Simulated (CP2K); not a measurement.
**GeSi2H6F2 (SMILES [F][GeH2][SiH](F)[SiH3]), run twice**

Wanted: energy and forces of GeSi2H6F2, MNDO.

The results are computed with CP2K 2026.2.

## 1. Starting point

GeSi2H6F2 has 11 atoms, charge 0, and is taken as a singlet. SMILES: `[F][GeH2][SiH](F)[SiH3]`. Geometry: a rough force-field guess. This is one conformer, not always the lowest.

Bond lengths: F1–Ge2 1.710 Å, Ge2–Si3 2.291 Å, Si3–F4 1.638 Å, Si3–Si5 2.249 Å, Ge2–H6 1.541 Å, Ge2–H7 1.568 Å, Si3–H8 1.520 Å, Si5–H9 1.508 Å, Si5–H10 1.455 Å, Si5–H11 1.450 Å. Some angles: F1–Ge2–Si3 107.1°, Ge2–Si3–F4 113.2°, Ge2–Si3–Si5 109.9°, F4–Si3–Si5 108.3°, F1–Ge2–H6 110.3°, F1–Ge2–H7 111.2°, Si3–Ge2–H6 110.1°, Si3–Ge2–H7 108.8°, Ge2–Si3–H8 110.0°, F4–Si3–H8 108.4°.

## 2. The input as first written

Contents of gas.inp:

```
&GLOBAL
  PROJECT_NAME gas
  RUN_TYPE ENERGY_FORCE
  PRINT_LEVEL MEDIUM
&END GLOBAL

&FORCE_EVAL
  METHOD QUICKSTEP
  &DFT
    ! Quickstep
    &QS
      METHOD MNDO
      EPS_DEFAULT 1.0E-10
      &SE
        &COULOMB
          CUTOFF [angstrom] 50
          RC_RANGE [angstrom] 0
        &END COULOMB
        &EXCHANGE
          CUTOFF [angstrom] 50
          RC_RANGE [angstrom] 0
        &END EXCHANGE
      &END SE
    &END QS
    ! cluster boundary conditions
    &POISSON
      PERIODIC NONE
      POISSON_SOLVER ANALYTIC
    &END POISSON
    ! self-consistent field
    &SCF
      SCF_GUESS ATOMIC
      EPS_SCF 1.0E-06
      MAX_SCF 80
      ADDED_MOS 4
      &DIAGONALIZATION
        ALGORITHM STANDARD
      &END DIAGONALIZATION
      &MIXING
        METHOD DIRECT_P_MIXING
        ALPHA 0.4
      &END MIXING
    &END SCF
    &PRINT
      &MOMENTS
        PERIODIC F
        REFERENCE COM
        MAX_MOMENT 1
      &END MOMENTS
      &MO ON
        ENERGIES T
        OCCUPATION_NUMBERS T
        NDIGITS 6
        &EACH
          QS_SCF 0
        &END EACH
        ADD_LAST NUMERIC
      &END MO
      &HIRSHFELD OFF
      &END HIRSHFELD
    &END PRINT
  &END DFT
  ! structure
  &SUBSYS
    ! vacuum box
    &CELL
      ABC [Ang] 14.9 14.3 14.7
      PERIODIC NONE
    &END CELL
    &COORD
      F      4.976300     8.062950     7.128750
      Ge     6.025400     7.916850     8.470750
      Si     7.712000     6.492150     7.857150
      F      7.179300     4.997350     7.452950
      Si     8.831400     7.340350     6.100550
      H      5.264900     7.344950     9.682650
      H      6.649400     9.302650     8.854650
      H      8.714000     6.354350     8.992350
      H      9.384900     8.677850     6.524950
      H      9.923700     6.444850     5.751550
      H      7.881900     7.503850     5.017350
    &END COORD
  &END SUBSYS
  &PRINT
    &FORCES ON
    &END FORCES
  &END PRINT
&END FORCE_EVAL
```

The run is started by

```sh
OMP_NUM_THREADS=1 cp2k.psmp gas.inp > gas.out
```

What it wrote:

```text
*******************************************************************************
 *   ___                                                                       *
 *  /   \                                                                      *
 * [ABORT]                                                                     *
 *  \___/                            Unknown unit: Ang                         *
 *    |                                                                        *
 *  O/|                                                                        *
 * /| |                                                                        *
 * / \                                                   common/cp_units.F:384 *
 *******************************************************************************

 ===== Routine Calling Stack =====

            6 val_create_parsing
            5 section_vals_parse
            4 section_vals_parse
            3 section_vals_parse
            2 section_vals_parse
            1 read_input

Program received signal SIGABRT: Process abort signal.
```

Run time: 0.32 s. Hardware: 1 thread of Arm Neoverse N1, shared host; peak memory 0.13 GiB.

## 3. Reading the log

The input was rejected.

The telling line is `\___/                            Unknown unit: Ang`. Cause: the input holds a word that the program doesn't know.

## 4. Second attempt

Contents of mol.inp:

```
&GLOBAL
  PROJECT mol
  RUN_TYPE ENERGY_FORCE
  PRINT_LEVEL MEDIUM
&END

&FORCE_EVAL
  METHOD Quickstep
  &DFT
    &QS
      METHOD MNDO
      EPS_DEFAULT 1.0E-10
      &SE
        &COULOMB
          CUTOFF [angstrom] 50
          RC_RANGE [angstrom] 0
        &END
        &EXCHANGE
          CUTOFF [angstrom] 50
          RC_RANGE [angstrom] 0
        &END
      &END
    &END
    &POISSON
      PERIODIC NONE
      POISSON_SOLVER ANALYTIC
    &END
    &SCF
      SCF_GUESS ATOMIC
      EPS_SCF 1.0E-06
      MAX_SCF 80
      ADDED_MOS 4
      &DIAGONALIZATION
        ALGORITHM STANDARD
      &END
      &MIXING
        METHOD DIRECT_P_MIXING
        ALPHA 0.4
      &END
    &END
    &PRINT
      &MOMENTS
        PERIODIC F
        REFERENCE COM
        MAX_MOMENT 1
      &END
      &MO ON
        ENERGIES T
        OCCUPATION_NUMBERS T
        NDIGITS 6
        &EACH
          QS_SCF 0
        &END
        ADD_LAST NUMERIC
      &END
      &HIRSHFELD OFF
      &END
    &END
  &END
  &SUBSYS
    &CELL
      ABC 14.9 14.3 14.7
      PERIODIC NONE
    &END
    &COORD
      F      4.976300     8.062950     7.128750
      Ge     6.025400     7.916850     8.470750
      Si     7.712000     6.492150     7.857150
      F      7.179300     4.997350     7.452950
      Si     8.831400     7.340350     6.100550
      H      5.264900     7.344950     9.682650
      H      6.649400     9.302650     8.854650
      H      8.714000     6.354350     8.992350
      H      9.384900     8.677850     6.524950
      H      9.923700     6.444850     5.751550
      H      7.881900     7.503850     5.017350
    &END
  &END
  &PRINT
    &FORCES ON
    &END
  &END
&END
```

The run is started by

```sh
OMP_NUM_THREADS=1 cp2k.psmp -i mol.inp > mol.out 2>&1
```

What it wrote:

```text
CP2K| version string:                                       CP2K version 2026.2
[...]
 GLOBAL| Method name                                                        CP2K
[...]
 GLOBAL| Run type                                                   ENERGY_FORCE
[...]
                             - Atoms:                                         11
[...]
                             - Spherical basis functions:                     26
[...]
 Number of electrons:                                                         32
[...]
     1 P_Mix/Diag. 0.40E+00    0.0     0.71761503       -42.6754704453 -4.27E+01
[...]
    19 DIIS/Diag.  0.18E-06    0.0     0.00000037       -47.7620040121 -2.30E-12
  *** SCF run converged in    19 steps ***
  Core-core repulsion energy [eV]:                           2017.09683750240015
  Core Hamiltonian energy [eV]:                             -2126.24714937379395
  Two-electron integral energy [eV]:                        -2381.03982612295158
  Electronic energy [eV]:                                   -3316.76706243526996
  Total energy [eV]:                                        -1299.67022493286981
  Atomic reference energy [eV]:                              1295.20899680294406
  Heat of formation [kcal/mol]:                              -102.87837283020271
[...]
 SE_DIPOLE| Moment [Debye]         -1.19456058      -2.08007907      -0.80447793
 SE_DIPOLE| Derivative [a.u.]       0.00000000       0.00000000       0.00000000
 ENERGY| Total FORCE_EVAL ( QS ) energy [hartree]            -47.762004012145702
 FORCES| Atomic forces [hartree/bohr]
 FORCES|   Atom     x               y               z               |f|
 FORCES|      1 -1.35796986E-02  6.83148126E-03 -9.48158216E-03   1.79158519E-02
 FORCES|      2  7.60846653E-03  1.17553186E-02  3.95596426E-02   4.19647662E-02
 FORCES|      3  3.13199753E-02 -2.27711592E-02  5.85060184E-03   3.91624321E-02
 FORCES|      4  1.02059515E-02  1.90509754E-02  9.95936447E-03   2.37968495E-02
 FORCES|      5  1.50992864E-02  1.39720452E-02 -2.80772895E-03   2.07627030E-02
 FORCES|      6  5.33360066E-03  8.11184005E-03 -1.51475287E-02   1.79915778E-02
 FORCES|      7 -1.21113942E-02 -1.87856799E-02 -8.64669766E-03   2.39656633E-02
 FORCES|      8 -2.72360616E-02  9.18291936E-04 -2.94262548E-02   4.01067424E-02
 FORCES|      9 -1.54543985E-02 -3.71913337E-02 -1.38259934E-02   4.25815902E-02
 FORCES|     10 -2.21031383E-02  2.00238325E-02  4.84569727E-03   3.02156147E-02
 FORCES|     11  2.09174109E-02 -1.91561217E-03  1.91204794E-02   2.84042318E-02
 FORCES| Sum    -4.51028104E-16 -1.17961196E-16  1.37390099E-15
 FORCES| Total atomic force                                       1.45084290E-15
[...]
```

It took 0.42 s on 1 thread of Arm Neoverse N1, shared host; peak memory 0.14 GiB.

## 5. Outcome

Level: MNDO.

| quantity | value |
| --- | --- |
| total energy | -47.76200 Eh |
| dipole moment | 2.53 D |
| HOMO energy | -9.25 eV |
| LUMO energy | -0.63 eV |
| HOMO–LUMO gap | 8.61 eV |
| heat of formation at this unrelaxed shape | -102.9 kcal/mol |
| largest force on an atom | 2.190 eV/Å |

Mulliken charges run from -0.54 on F1 to +1.51 on Ge2. The largest force is 2.19 eV/Å: the shape isn't a stationary point for this species at this level.
